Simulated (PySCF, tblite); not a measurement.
# CH₁₁AsN₃Si₂−: geometry, infrared bands and NMR shifts

Aim: predict the infrared bands and NMR shifts of CH₁₁AsN₃Si₂− (`C[AsH][Si](N)(N)[N-][SiH3]`).

Programs: tblite 0.8.0 and PySCF 2.14.0, with density-fitted response routines of our own. Each step states its level of theory. These are calculated values for one molecule in the gas phase, unless marked as measured. Atoms are numbered from 0 throughout.

## Step 1: Starting geometry

18 atoms, charge -1, multiplicity 1; geometry from: force field or distance geometry start.

Bonds of the start (Å): C0–As1 1.99, As1–Si2 2.32, Si2–N3 1.79, Si2–N4 1.80, Si2–N5 1.77, N5–Si6 1.77, C0–H7 1.12, C0–H8 1.11, C0–H9 1.10, As1–H10 1.58, N3–H11 1.05, N3–H12 1.04, N4–H13 1.04, N4–H14 1.04, Si6–H15 1.45, Si6–H16 1.46, Si6–H17 1.49.

## Step 2: Geometry optimisation with GFN2-xTB

The job: settings as JSON, then the geometry in Å.

```
{"job": {"kind": "relax", "xc": "GFN2-xTB", "basis": "xTB"}, "charge": -1, "multiplicity": 1}
C      2.674000    -1.377000    -0.798400
As     2.133700     0.535500    -0.703300
Si    -0.167000     0.652900    -0.405500
N     -0.849000     1.061300    -2.013300
N     -0.549900     1.933100     0.806500
N     -0.659300    -0.943600     0.192500
Si    -2.409100    -1.196200     0.259200
H      3.144700    -1.667200     0.176500
H      1.802500    -2.040200    -0.968300
H      3.450800    -1.539500    -1.566500
H      2.751800     1.071100     0.646200
H     -1.890400     1.162100    -1.890400
H     -0.479800     1.979300    -2.325000
H      0.017700     2.788800     0.649400
H     -0.347300     1.564800     1.760900
H     -2.795400    -2.072900    -0.830400
H     -3.149200     0.063100     0.234100
H     -2.687600    -1.969000     1.499400
```

Started as:

```
OMP_NUM_THREADS=1 python probes_run.py task.json out
```

The driver reads the jobs from task.json and runs them one after another.

Output:

```text
step      E/eV     max force
  0    -613.94715    3.633
  1    -614.43163    1.169
  2    -614.54349    0.973
  3    -614.60232    0.780
  4    -614.69740    0.695
  5    -614.72165    0.538
  6    -614.77937    0.374
  7    -614.79279    0.426
  8    -614.81644    0.322
  9    -614.82741    0.301
 10    -614.83911    0.229
 11    -614.84556    0.268
 12    -614.85255    0.208
 13    -614.85771    0.240
 14    -614.86241    0.254
 15    -614.86729    0.221
 16    -614.87212    0.234
 17    -614.87617    0.156
 18    -614.88004    0.194
 19    -614.88434    0.223
 20    -614.88965    0.223
 21    -614.89603    0.212
 22    -614.90276    0.207
 23    -614.90951    0.226
 24    -614.91652    0.237
 25    -614.92352    0.242
 26    -614.92889    0.198
 27    -614.93302    0.173
 28    -614.93661    0.115
 29    -614.93946    0.138
 30    -614.94210    0.130
 31    -614.94319    0.339
 32    -614.94760    0.189
 33    -614.95129    0.124
 34    -614.95600    0.171
 35    -614.95892    0.212
 36    -614.96251    0.145
 37    -614.96627    0.217
 38    -614.97061    0.183
 39    -614.97279    0.247
 40    -614.97687    0.152
 41    -614.97983    0.137
 42    -614.98627    0.176
 43    -614.98939    0.175
 44    -614.99301    0.148
 45    -614.99586    0.157
 46    -614.99981    0.150
 47    -615.00251    0.234
 48    -615.00728    0.164
 49    -615.01089    0.124
 50    -615.01490    0.145
 51    -615.01773    0.161
 52    -615.02260    0.181
 53    -615.02685    0.180
 54    -615.02928    0.402
 55    -615.03680    0.175
 56    -615.04379    0.174
 57    -615.05143    0.286
 58    -615.05567    0.146
 59    -615.05941    0.219
 60    -615.06536    0.182
 61    -615.07072    0.239
 62    -615.07530    0.629
 63    -615.08683    0.200
 64    -615.09250    0.236
 65    -615.09925    0.321
 66    -615.10329    0.209
 67    -615.11034    0.148
 68    -615.11425    0.114
 69    -615.11722    0.130
 70    -615.11959    0.161
 71    -615.12150    0.217
 72    -615.12519    0.156
 73    -615.12992    0.167
 74    -615.13513    0.148
 75    -615.13832    0.171
 76    -615.14114    0.147
 77    -615.14531    0.159
 78    -615.15015    0.204
 79    -615.15449    0.263
 80    -615.15970    0.157
 81    -615.16357    0.147
 82    -615.16568    0.153
 83    -615.16772    0.112
 84    -615.16970    0.127
 85    -615.17195    0.107
 86    -615.17397    0.117
 87    -615.17541    0.160
 88    -615.17684    0.088
 89    -615.17826    0.091
 90    -615.17981    0.098
 91    -615.18139    0.087
 92    -615.18262    0.070
 93    -615.18360    0.080
 94    -615.18458    0.088
 95    -615.18567    0.067
 96    -615.18669    0.076
 97    -615.18733    0.083
 98    -615.18811    0.080
 99    -615.18865    0.047
100    -615.18933    0.063
101    -615.18986    0.069
102    -615.19036    0.053
103    -615.19075    0.056
104    -615.19115    0.044
105    -615.19151    0.048
106    -615.19187    0.046
107    -615.19218    0.040
108    -615.19245    0.040
109    -615.19273    0.049
110    -615.19304    0.044
111    -615.19337    0.033
112    -615.19368    0.038
113    -615.19398    0.036
114    -615.19434    0.042
115    -615.19479    0.047
116    -615.19539    0.073
117    -615.19599    0.063
118    -615.19651    0.050
119    -615.19689    0.043
120    -615.19726    0.037
121    -615.19757    0.048
122    -615.19782    0.044
123    -615.19806    0.038
124    -615.19834    0.038
125    -615.19869    0.045
126    -615.19912    0.053
127    -615.19960    0.057
128    -615.20011    0.051
129    -615.20061    0.044
130    -615.20123    0.051
131    -615.20200    0.069
132    -615.20280    0.067
133    -615.20368    0.070
134    -615.20444    0.044
135    -615.20483    0.035
136    -615.20498    0.027
137    -615.20510    0.028
138    -615.20530    0.028
139    -615.20558    0.039
140    -615.20577    0.036
141    -615.20589    0.036
142    -615.20599    0.029
143    -615.20610    0.028
144    -615.20622    0.026
145    -615.20635    0.025
146    -615.20651    0.035
147    -615.20667    0.037
148    -615.20684    0.036
149    -615.20698    0.029
150    -615.20714    0.021
151    -615.20731    0.036
152    -615.20750    0.041
153    -615.20768    0.033
154    -615.20786    0.032
155    -615.20803    0.032
156    -615.20821    0.030
157    -615.20835    0.027
158    -615.20844    0.027
159    -615.20852    0.021
160    -615.20859    0.017
161    -615.20868    0.023
162    -615.20877    0.027
163    -615.20887    0.025
164    -615.20902    0.031
165    -615.20923    0.035
166    -615.20951    0.049
167    -615.20984    0.058
168    -615.21020    0.055
169    -615.21060    0.051
170    -615.21091    0.045
171    -615.21114    0.039
172    -615.21131    0.027
173    -615.21146    0.022
174    -615.21155    0.028
175    -615.21165    0.024
176    -615.21175    0.034
177    -615.21184    0.023
178    -615.21194    0.022
179    -615.21200    0.015
180    -615.21205    0.016
181    -615.21208    0.014
182    -615.21213    0.016
183    -615.21221    0.022
184    -615.21233    0.033
185    -615.21253    0.050
186    -615.21281    0.062
187    -615.21315    0.057
188    -615.21347    0.033
189    -615.21365    0.059
190    -615.21382    0.037
191    -615.21397    0.036
192    -615.21428    0.040
193    -615.21446    0.042
194    -615.21469    0.051
195    -615.21494    0.038
196    -615.21494    0.115
197    -615.21544    0.044
198    -615.21579    0.047
199    -615.21550    0.200
200    -615.21654    0.099
201    -615.21681    0.040
202    -615.21721    0.077
203    -615.21747    0.056
204    -615.21799    0.055
205    -615.21880    0.081
206    -615.21948    0.117
207    -615.21993    0.110
208    -615.22070    0.031
209    -615.22122    0.054
210    -615.22182    0.070
211    -615.22229    0.054
212    -615.22262    0.044
213    -615.22304    0.054
214    -615.22334    0.081
215    -615.22381    0.055
216    -615.22409    0.040
217    -615.22441    0.053
218    -615.22458    0.033
219    -615.22473    0.041
220    -615.22482    0.045
221    -615.22501    0.050
222    -615.22518    0.037
223    -615.22538    0.036
224    -615.22567    0.046
225    -615.22596    0.042
226    -615.22627    0.038
227    -615.22654    0.044
228    -615.22688    0.050
229    -615.22728    0.050
230    -615.22778    0.057
231    -615.22835    0.057
232    -615.22904    0.063
233    -615.22994    0.071
234    -615.23128    0.113
235    -615.23266    0.169
236    -615.23357    0.107
237    -615.23444    0.176
238    -615.23488    0.136
239    -615.23526    0.043
240    -615.23588    0.050
241    -615.23631    0.110
242    -615.23679    0.084
243    -615.23754    0.046
244    -615.23781    0.042
245    -615.23817    0.037
246    -615.23841    0.038
247    -615.23859    0.034
248    -615.23872    0.028
249    -615.23884    0.035
250    -615.23893    0.025
251    -615.23903    0.044
252    -615.23915    0.036
253    -615.23932    0.033
254    -615.23945    0.029
255    -615.23958    0.025
256    -615.23969    0.024
257    -615.23976    0.021
258    -615.23980    0.019
259    -615.23983    0.015
260    -615.23985    0.007
```

The steps of the relaxation: (not every step is listed)

```
step  energy from step 0 (eV)  largest force (eV/Å)
   0                   0.0000                3.6335
   1                  -0.4845                1.1688
   2                  -0.5963                0.9726
   3                  -0.6552                0.7803
   4                  -0.7503                0.6953
   5                  -0.7745                0.5383
   6                  -0.8322                0.3739
   7                  -0.8456                0.4258
   8                  -0.8693                0.3223
  32                  -1.0005                0.1892
  56                  -1.0966                0.1738
  80                  -1.2126                0.1570
 104                  -1.2440                0.0443
 128                  -1.2530                0.0507
 152                  -1.2604                0.0408
 176                  -1.2646                0.0342
 200                  -1.2694                0.0985
 224                  -1.2785                0.0462
 248                  -1.2916                0.0281
 255                  -1.2924                0.0247
 256                  -1.2925                0.0237
 257                  -1.2926                0.0213
 258                  -1.2926                0.0190
 259                  -1.2927                0.0150
 260                  -1.2927                0.0073
```

Distances of close pairs at the start and the end, largest changes first:

```
   bond  before (Å)  after (Å)  change (Å)
 N5–Si6       1.769      1.667      -0.103
 Si2–N5       1.774      1.679      -0.095
As1–H10       1.578      1.518      -0.060
Si6–H15       1.451      1.505      +0.055
 N3–H11       1.053      1.010      -0.043
 Si2–N4       1.804      1.771      -0.034
 N4–H14       1.043      1.010      -0.033
 N4–H13       1.039      1.010      -0.028
```

The final coordinates are the input of the step that follows.

## Step 3: Harmonic vibrations with GFN2-xTB

The job: settings as JSON, then the geometry in Å.

```
{"job": {"kind": "ir", "xc": "GFN2-xTB", "basis": "xTB"}, "charge": -1, "multiplicity": 1}
C      1.790283    -1.328650    -1.069894
As     2.103612     0.267956     0.047176
Si    -0.073713     1.051429    -0.235093
N     -0.062416     1.451522    -1.968370
N     -0.023854     2.684937     0.445996
N     -1.377983     0.144581     0.308940
Si    -1.731730    -1.458252     0.597853
H      2.550570    -2.100940    -0.921996
H      0.810213    -1.752106    -0.862648
H      1.819777    -1.029066    -2.119729
H      1.740244    -0.426505     1.347189
H     -0.314278     0.638156    -2.512164
H     -0.732760     2.170933    -2.198039
H      0.102898     2.642294     1.447515
H     -0.893551     3.173115     0.287602
H     -1.820407    -2.361148    -0.603537
H     -3.076942    -1.534771     1.227592
H     -0.818720    -2.227165     1.505190
```

Output:

```text
mode    cm-1     km/mol
  1      31.0      0.18
  2      50.3      1.15
  3      89.7      1.21
  4     113.4      2.56
  5     116.6      7.41
  6     119.5      6.57
  7     158.4      1.22
  8     165.5      8.30
  9     181.3      6.65
 10     191.4     28.90
 11     210.3      5.15
 12     237.7     32.04
 13     268.9     20.94
 14     365.0     33.36
 15     562.3     30.61
 16     566.5    135.48
 17     590.5     83.35
 18     630.2     36.96
 19     656.3      6.65
 20     669.1    154.46
 21     707.8    151.77
 22     766.8    164.89
 23     777.1     33.01
 24     794.5    643.26
 25     826.4    194.16
 26     830.3     10.71
 27     855.9    136.81
 28     866.0    183.46
 29     886.9    106.10
 30     890.1    227.60
 31     906.8    212.20
 32    1262.9    737.60
 33    1308.7     12.79
 34    1484.1      1.16
 35    1484.6      0.87
 36    1572.0     26.05
 37    1584.4     15.19
 38    1786.1    559.96
 39    1816.7   1042.42
 40    1889.6    588.47
 41    1996.2    596.85
 42    2923.7    102.76
 43    2954.5     63.33
 44    3005.2     18.04
 45    3438.4     25.39
 46    3441.2     25.50
 47    3460.4     20.11
 48    3465.4     69.57
```

Which atoms move in the most intense modes:

```
cm⁻¹  km/mol                                   atoms
 794   643.3   Si2 24 %, H14 15 %, N3 11 %, H17 10 %
 890   227.6     H10 24 %, H9 19 %, C0 11 %, H8 11 %
 907   212.2  H15 25 %, H17 22 %, Si6 17 %, H16 14 %
1263   737.6                       N5 78 %, Si6 12 %
1786   560.0                                H10 87 %
1817  1042.4            H15 72 %, H17 13 %, H10 10 %
1890   588.5                      H17 73 %, H15 15 %
1996   596.9                                H16 89 %
```

## Step 4: NMR shieldings: PBE0/pcSseg-1

Settings changed since step 3:

```diff
@@ -1,2 +1,2 @@
-{"job": {"kind": "ir", "xc": "GFN2-xTB", "basis": "xTB"}, "charge": -1, "multiplicity": 1}
+{"job": {"kind": "nmr", "xc": "PBE0", "basis": "pcSseg-1"}, "charge": -1, "multiplicity": 1}
 C      1.790283    -1.328650    -1.069894
```

Level: GIAO PBE0/pcSseg-1 NMR shielding, non-relativistic, gas phase.

Output:

```text
coarse grid: 67888 points
cycle   1  E = -3022.7270789638  dE = -3.788e-01  |g| = 1.115e+00  |ddm| = 3.994e+00
cycle   2  E = -3022.2450164328  dE =  4.821e-01  |g| = 1.670e+00  |ddm| = 3.862e+00
cycle   3  E = -3022.8958701468  dE = -6.509e-01  |g| = 4.311e-01  |ddm| = 3.306e+00
cycle   4  E = -3022.9359821323  dE = -4.011e-02  |g| = 1.184e-01  |ddm| = 5.301e-01
cycle   5  E = -3022.9386039751  dE = -2.622e-03  |g| = 3.951e-02  |ddm| = 1.303e-01
cycle   6  E = -3022.9389409436  dE = -3.370e-04  |g| = 5.810e-03  |ddm| = 4.311e-02
cycle   7  E = -3022.9389465414  dE = -5.598e-06  |g| = 2.457e-03  |ddm| = 7.484e-03
final grid: 140208 points
cycle   8  E = -3022.9389360129  dE =  1.206e-06  |g| = 3.428e-03  |ddm| = 6.292e-03
cycle   9  E = -3022.9389332760  dE =  2.737e-06  |g| = 4.831e-03  |ddm| = 7.629e-03
cycle  10  E = -3022.9389389278  dE = -5.652e-06  |g| = 1.743e-04  |ddm| = 4.354e-03
cycle  11  E = -3022.9389389343  dE = -6.536e-09  |g| = 6.440e-05  |ddm| = 2.720e-04
cycle  12  E = -3022.9389389351  dE = -8.054e-10  |g| = 1.270e-05  |ddm| = 7.822e-05
converged SCF energy = -3022.9389389351

GIAO shielding tensors (ppm)
atom      isotropic    diamagn.    paramagn.     s11        s22        s33       span
  0 C      188.525     250.389     -61.864    180.495    191.040    194.039     13.544
  1 As    1796.395    2882.047   -1085.652   1677.756   1743.154   1968.275    290.519
  2 Si     374.259     879.233    -504.973    321.399    342.052    459.328    137.929
  3 N      228.693     318.932     -90.238    206.624    221.186    258.270     51.645
  4 N      227.433     317.935     -90.502    207.641    217.306    257.352     49.711
  5 N      183.041     332.408    -149.367     79.663    222.891    246.569    166.905
  6 Si     442.912     879.719    -436.807    386.921    394.717    547.098    160.177
  7 H       31.131      30.233       0.898     25.174     27.847     40.373     15.199
  8 H       29.958      33.303      -3.345     23.328     29.221     37.325     13.997
  9 H       31.509      31.628      -0.119     26.132     29.367     39.028     12.895
 10 H       29.439      33.240      -3.801     23.945     24.376     39.995     16.050
 11 H       32.408      33.988      -1.581     25.665     30.686     40.872     15.207
 12 H       32.069      31.836       0.233     25.582     28.549     42.075     16.493
 13 H       32.359      32.476      -0.117     25.932     29.919     41.227     15.295
 14 H       32.075      31.612       0.463     26.008     28.284     41.933     15.925
 15 H       26.019      30.158      -4.139     22.160     23.873     32.024      9.864
 16 H       26.520      29.604      -3.084     22.530     23.970     33.060     10.530
 17 H       26.159      30.760      -4.601     22.579     24.384     31.515      8.936
```

Wall time 2 min (1 thread of Intel Xeon at 2.50GHz, shared host); peak memory 1 GiB.

Shifts follow as δ = σ(reference) − σ, with reference shieldings (ppm) from runs at the same level and on the same kind of geometry: ¹H TMS 31.72, ¹³C TMS 186.9, ²⁹Si TMS 349.2, ¹⁵N NH3 267.7, ⁷⁵As AsH3 1989. The references are single molecules in the gas phase, so shifts against H2O, NH3, PH3, H3PO4 or CFCl3 are not on the usual liquid scales and can be off by tens of ppm. Shifts against hydride references such as AlH4− lie on their own scale. Atoms listed in one row are averaged.

```
             atoms                               environment  σ (ppm)  δ (ppm)
                C0                methyl carbon bonded to As    188.5     -1.6
     H15, H16, H17         hydrogen on a silicon bonded to N    26.23     5.48
               H10    hydrogen on an arsenic bonded to C, Si    29.44     2.28
        H7, H8, H9  hydrogen on a methyl carbon bonded to As    30.87     0.85
H11, H12, H13, H14       hydrogen on a nitrogen bonded to Si    32.23    -0.51
               As1                arsenic bonded to C, Si, H     1796      192
               Si2                 silicon bonded to As, 3 N    374.3    -25.1
               Si6                  silicon bonded to N, 3 H    442.9    -93.8
                N5                   nitrogen bonded to 2 Si    183.0     84.7
            N3, N4                nitrogen bonded to Si, 2 H    228.1     39.7
```

The run also stored atomic charges by several schemes (e):

```
 atoms  Mulliken    IAO  Hirshfeld  ESP fit
    C0     -0.45  -0.59      -0.18    -0.01
   As1     -0.40  -0.03      -0.02    -0.51
   Si2      1.03   1.10       0.31     1.42
N3, N4     -0.64  -0.86      -0.36    -1.08
    N5     -0.85  -1.10      -0.51    -1.17
   Si6      0.57   0.70       0.20     0.70
```

Mayer bond orders: C0–As1 1.02, As1–Si2 0.71, Si2–N3 0.91, Si2–N4 0.93, Si2–N5 1.44, N5–Si6 1.35.

## Step 5: What came out

| quantity | value |
| --- | --- |
| strongest single infrared mode (GFN2-xTB) | 1817 cm⁻¹, 1042 km/mol |
| zero-point energy (GFN2-xTB) | 77.1 kcal/mol |
| ¹³C shifts against TMS (PBE0/pcSseg-1) | -1.6 ppm |
| ¹H shifts against TMS (PBE0/pcSseg-1, means over atoms taken as alike) | 5.48, 2.28, 0.85, -0.51 ppm |
| ⁷⁵As shifts against AsH3 (PBE0/pcSseg-1) | 192 ppm |
| ²⁹Si shifts against TMS (PBE0/pcSseg-1) | -25.1, -93.8 ppm |
| ¹⁵N shifts against NH3 (PBE0/pcSseg-1, means over atoms taken as alike) | 84.7, 39.7 ppm |

In words: Over 260 steps the energy fell by 1.293 eV; of the close pairs, N5–Si6 changed most, 1.769 to 1.667 Å. No mode is imaginary among the 48: a minimum at this level. The strongest single mode, at 1817 cm⁻¹, moves mainly H15. Unscaled tight-binding wavenumbers are off by several per cent, some by more. Its intensities can rank the bands wrongly. At PBE0/pcSseg-1: The largest span, 291 ppm, is at As1, where the paramagnetic term is -1086 ppm. Spin-orbit coupling is left out, which matters for shieldings and couplings at and beside the heavy atoms.
